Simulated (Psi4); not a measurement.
# SiNH2F2 (SMILES [NH][SiH](F)F): U-wB97X/def2-SVPD

Aim: the energy change on altering one bond length of SiNH2F2 at U-wB97X/def2-SVPD, from 2 runs. 

Program for the calculation: Psi4 1.11.

2 further runs of the same task are left out: 2 set aside as unsound or not needed.

### 1 The molecule

The species is SiNH2F2 (6 atoms), meant as a doublet with charge 0. As SMILES, `[NH][SiH](F)F`. The shape is that of a PBE0-D4/def2-TZVP optimisation. This is one conformer, not always the lowest.

Bond lengths: N1–Si2 1.727 Å, Si2–F3 1.580 Å, Si2–F4 1.587 Å, N1–H5 1.021 Å, Si2–H6 1.473 Å. Angles: N1–Si2–F3 107.9°, N1–Si2–F4 114.0°, F3–Si2–F4 106.4°, N1–Si2–H6 109.2°, F3–Si2–H6 109.9°, F4–Si2–H6 109.3°, Si2–N1–H5 116.5°.

### 2 Energy and forces at U-wB97X/def2-SVPD

Contents of run_ase.py:

```python
import numpy as np
from ase.calculators.psi4 import Psi4
from ase import Atoms

a = Atoms(['N', 'Si', 'F', 'F', 'H', 'H'], positions=[
    [-0.025400, 1.001700, -0.903700],
    [0.188000, -0.244900, 0.273000],
    [1.578700, -0.941400, -0.004700],
    [-0.908600, -1.390200, 0.207400],
    [-0.977800, 1.156700, -1.236500],
    [0.187200, 0.354100, 1.618300],
])
calc = Psi4(atoms=a, method='wb97x', basis='def2-SVPD', memory='2200MB', num_threads=1, charge=0, multiplicity=2, label='f2h2nsi', reference='uks')
calc.psi4.set_options({'puream': True, 'e_convergence': 1e-09, 'd_convergence': 1e-08, 'scf_type': 'pk', 'dft_radial_points': 99, 'dft_spherical_points': 590, 'maxiter': 100})
a.calc = calc

forces = a.get_forces()
print(f'energy: {a.get_potential_energy():.6f} eV')
print('forces / eV A^-1')
print(np.round(forces, 5))
```

Run with:

```sh
$ python run_ase.py
```

f2h2nsi.dat:

```text
[...]
  Running in c1 symmetry.
[...]
  Nuclear repulsion =  175.745953143268252
[...]
  Multiplicity = 2
[...]
  Nalpha       = 21
  Nbeta        = 20
[...]
    Number of basis functions: 106
[...]
   @UKS iter   1:  -544.69321519922664   -6.44486e-01   5.91948e-03 ADIIS/DIIS
[...]
   @UKS iter  17:  -544.86811299393594   -6.70752e-12   4.61901e-09 DIIS
[...]
   @S^2 Observed:                7.537677907E-01
[...]
    Orbital Energies [Eh]
    ---------------------
    Alpha Occupied:
       1A    -66.229849     2A    -24.769231     3A    -24.766265
       4A    -14.457508     5A     -5.483511     6A     -3.846081
       7A     -3.843886     8A     -3.841260     9A     -1.330834
      10A     -1.308944    11A     -0.995633    12A     -0.706974
      13A     -0.633553    14A     -0.618964    15A     -0.612130
      16A     -0.575382    17A     -0.562721    18A     -0.549467
      19A     -0.507756    20A     -0.457744    21A     -0.443241
    Alpha Virtual:
      22A      0.087550    23A      0.110536    24A      0.119528
      25A      0.139859    26A      0.176773    27A      0.191620
[...]
  @UKS Final Energy:  -544.86811299393594
   => Energetics <=
    Nuclear Repulsion Energy =            175.7459531432682525
    One-Electron Energy =               -1104.1901845048171253
    Two-Electron Energy =                 419.9527687076750340
    DFT Exchange-Correlation Energy =     -36.3766503400621346
    Empirical Dispersion Energy =           0.0000000000000000
    VV10 Nonlocal Energy =                  0.0000000000000000
    Total Energy =                       -544.8681129939359380
[...]
 Multipole Moments:
 ------------------------------------------------------------------------------------
     Multipole            Electronic (a.u.)      Nuclear  (a.u.)        Total (a.u.)
 ------------------------------------------------------------------------------------
 L = 1.  Multiply by 2.5417464519 to convert [e a0] to [Debye]
 Dipole X            :          0.7518059           -1.3705963           -0.6187904
 Dipole Y            :         -3.1780054            3.6106995            0.4326941
 Dipole Z            :         -0.0299307            0.1753524            0.1454217
 Magnitude           :                                                    0.7689429
[...]
  -Total Gradient:
     Atom            X                  Y                   Z
    ------   -----------------  -----------------  -----------------
       1        0.000230989804    -0.003068138801     0.003358418918
       2        0.003395708349    -0.028037098229    -0.010585474826
       3       -0.025374204507     0.013221881766     0.004898857270
       4        0.019493725212     0.020143993900     0.001457483575
       5        0.002204027932    -0.001655368970     0.001826162170
       6        0.000190827974    -0.000201978741    -0.001300697507
[...]
```

The script printed:

```text
energy: -14826.616555 eV
forces / eV A^-1
[[-0.01188  0.15777 -0.1727 ]
 [-0.17461  1.44173  0.54433]
 [ 1.30479 -0.6799  -0.25191]
 [-1.00241 -1.03585 -0.07495]
 [-0.11334  0.08512 -0.09391]
 [-0.00981  0.01039  0.06688]]
```

Wall time 68 s (1 thread of Intel Xeon Platinum 8259CL at 2.50GHz (Skylake/Cascade Lake), shared host); peak memory 1 GiB.

### 3 The distorted shape at the same level

Contents of input.in:

```
memory 2.2 GB

molecule {
  0 2
  N
  Si 1 r2
  F 2 r3 1 a3
  F 2 r4 1 a4 3 d4
  H 1 r5 2 a5 4 d5
  H 2 r6 4 a6 1 d6

  r2 = 1.727476
  r3 = 2.0539
  a3 = 107.88634
  r4 = 1.586993
  a4 = 114.03339
  d4 = -117.98876
  r5 = 1.020709
  a5 = 116.54767
  d5 = 26.58009
  r6 = 1.472628
  a6 = 109.32546
  d6 = 122.53041
  symmetry c1
  no_reorient
  no_com
}

set basis def2-SVPD
set reference uks
set puream true
set e_convergence 1e-09
set d_convergence 1e-08
set scf_type pk
set dft_radial_points 99
set dft_spherical_points 590
set maxiter 100

e, wfn = gradient("wb97x", return_wfn=True)
```

Run with:

```sh
$ psi4 -i input.in -o input.out -n 1
```

input.out:

```text
[...]
  Running in c1 symmetry.
[...]
  Nuclear repulsion =  161.757788543330037
[...]
  Multiplicity = 2
[...]
  Nalpha       = 21
  Nbeta        = 20
[...]
    Number of basis functions: 106
[...]
   @UKS iter   1:  -544.61337657905722   -9.02646e-01   6.23858e-03 ADIIS/DIIS
[...]
   @UKS iter  18:  -544.81031924928243   -3.06954e-12   9.67038e-09 DIIS
[...]
   @S^2 Observed:                7.539816717E-01
[...]
    Orbital Energies [Eh]
    ---------------------
    Alpha Occupied:
       1A    -66.273341     2A    -24.795408     3A    -24.708144
       4A    -14.481539     5A     -5.521407     6A     -3.883976
       7A     -3.882020     8A     -3.879186     9A     -1.344869
      10A     -1.196830    11A     -1.018114    12A     -0.715822
      13A     -0.640714    14A     -0.617035    15A     -0.606270
      16A     -0.551911    17A     -0.521031    18A     -0.477627
      19A     -0.474295    20A     -0.472529    21A     -0.462100
    Alpha Virtual:
      22A      0.040201    23A      0.075162    24A      0.095875
      25A      0.118284    26A      0.159509    27A      0.175880
[...]
  @UKS Final Energy:  -544.81031924928243
   => Energetics <=
    Nuclear Repulsion Energy =            161.7577885433300366
    One-Electron Energy =               -1076.2263637561204632
    Two-Electron Energy =                 405.9241190831394306
    DFT Exchange-Correlation Energy =     -36.2658631196313479
    Empirical Dispersion Energy =           0.0000000000000000
    VV10 Nonlocal Energy =                  0.0000000000000000
    Total Energy =                       -544.8103192492824292
[...]
 Multipole Moments:
 ------------------------------------------------------------------------------------
     Multipole            Electronic (a.u.)      Nuclear  (a.u.)        Total (a.u.)
 ------------------------------------------------------------------------------------
 L = 1.  Multiply by 2.5417464519 to convert [e a0] to [Debye]
 Dipole X            :         -1.7403436            1.8490650            0.1087214
 Dipole Y            :         -0.9955162            2.5418644            1.5463482
 Dipole Z            :          2.1960861           -2.7930169           -0.5969308
 Magnitude           :                                                    1.6611259
[...]
  -Total Gradient:
     Atom            X                  Y                   Z
    ------   -----------------  -----------------  -----------------
       1       -0.002278107750     0.007058711682    -0.001528344237
       2       -0.017853351861     0.086808458346    -0.016812255048
       3        0.000493016814    -0.094383130130     0.030315846888
       4        0.018139480357    -0.003686014033    -0.011427523459
       5        0.002577082996    -0.001682558607     0.001976899034
       6       -0.000964715959     0.005781804846    -0.003051800057
[...]
```

Wall time 68 s (1 thread of Intel Xeon Platinum 8259CL at 2.50GHz (Skylake/Cascade Lake), shared host); peak memory 1 GiB.

### 4 What came out

At U-wB97X/def2-SVPD:

```
                                                          quantity          value
                                         first shape: total energy  -544.86811 Eh
                                        first shape: dipole moment         1.95 D
                   first shape: HOMO energy (highest over α and β)      -11.45 eV
                    first shape: LUMO energy (lowest over α and β)       -2.10 eV
                                                 first shape: ⟨S²⟩          0.754
                             first shape: largest force on an atom     1.551 eV/Å
                                     distorted shape: total energy  -544.81032 Eh
                                    distorted shape: dipole moment         4.22 D
               distorted shape: HOMO energy (highest over α and β)      -12.00 eV
                distorted shape: LUMO energy (lowest over α and β)       -2.73 eV
                                             distorted shape: ⟨S²⟩          0.754
                         distorted shape: largest force on an atom     5.098 eV/Å
energy change with the Si2–F3 bond stretched from 1.580 to 2.054 Å       1.573 eV
```

In words: With the Si2–F3 bond stretched from 1.580 to 2.054 Å the energy rises by 1.57 eV (36 kcal/mol). The first shape isn't relaxed at this level, so the change isn't measured from a minimum. The largest force (first shape) is 1.55 eV/Å: the shape isn't a stationary point for this species at this level.
